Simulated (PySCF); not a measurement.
# NBrO (SMILES O=NBr) at B3LYP/STO-6G

What is the vertical singlet–triplet gap of NBrO at B3LYP/STO-6G? Input form: a Python script.

The results are computed with PySCF 2.14.0.

12 further runs of the same task are left out: 5 that didn't finish, 7 set aside as unsound or not needed.

### Step 1. Starting point

NBrO has 3 atoms, charge 0, and is taken as a singlet. As SMILES, `O=NBr`. The coordinates come from a GFN2-xTB relaxation.

Bond lengths: O1–N2 1.157 Å, N2–Br3 1.983 Å. Angles: O1–N2–Br3 116.9°.

### Step 2. The energy at B3LYP/STO-6G

File input.py:

```python
# nitrosyl bromide
from pyscf import gto, dft

mol = gto.Mole()
mol.atom = [
    ('O', (0.940720, -0.638530, 0.448830)),
    ('N', (-0.074760, -0.582070, -0.103500)),
    ('Br', (-0.865960, 1.220600, -0.345330)),
]
mol.max_memory = 1860
mol.basis = 'sto-6g'
mol.spin = 0
mol.verbose = 3
mol.build()

myscf = dft.RKS(mol)
myscf.xc = 'b3lyp'
myscf.conv_tol = 1e-10
myscf.grids.level = 5
myscf.kernel()
if not myscf.converged:
    myscf = myscf.newton().run(myscf.mo_coeff, myscf.mo_occ)

e_tot = myscf.e_tot
print(f'total energy: {e_tot:.8f} hartree')
```

The run is started by

```bash
OMP_NUM_THREADS=1 python input.py
```

Log:

```text
converged SCF energy = -2690.39288843201
total energy: -2690.39288843 hartree
```

It took 4.5 s on 1 thread of AMD EPYC 7R43 (Zen 3), shared host; peak memory 0.23 GiB.

### Step 3. The triplet, same level

File run.py:

```python
from pyscf import gto, dft

mol = gto.M(
    atom='''
O    0.940720  -0.638530   0.448830
N   -0.074760  -0.582070  -0.103500
Br  -0.865960   1.220600  -0.345330
''',
    spin=2,
    verbose=3,
    max_memory=1860,
    charge=0,
    basis='sto-6g',
)

mf = dft.UKS(mol)
mf.xc = 'b3lyp'
mf.conv_tol = 1e-10
mf.grids.level = 5
mf.kernel()
if not mf.converged:
    mf = mf.newton().run(mf.mo_coeff, mf.mo_occ)

e_tot = mf.e_tot
print('E(%s) = %.9f' % ('B3LYP', e_tot))
```

The run is started by

```bash
OMP_NUM_THREADS=1 python run.py
```

Log:

```text
WARN: HOMO -0.186476109629702 >= LUMO -0.392753680881109

converged SCF energy = -2690.33680609427  <S^2> = 2.0059103  2S+1 = 3.0039376
E(B3LYP) = -2690.336806094
```

It took 6.6 s on 1 thread of AMD EPYC 7R43 (Zen 3), shared host; peak memory 0.24 GiB.

### Step 4. What came out

At B3LYP/STO-6G:

| quantity | value |
| --- | --- |
| singlet: total energy | -2690.39289 Eh |
| singlet: dipole moment | 0.80 D |
| singlet: HOMO energy | -4.85 eV |
| singlet: LUMO energy | -0.88 eV |
| singlet: HOMO–LUMO gap | 3.97 eV |
| triplet: total energy | -2690.33681 Eh |
| triplet: dipole moment | 0.38 D |
| triplet: HOMO energy (highest over α and β) | -3.17 eV |
| triplet: LUMO energy (lowest over α and β) | -2.30 eV |
| triplet: ⟨S²⟩ | 2.006 |
| vertical energy of the triplet above the singlet | 1.526 eV |

At this shape the triplet lies 1.53 eV (147 kJ/mol) above the singlet. In a minimal basis such a difference can be off by several eV, whatever the method.
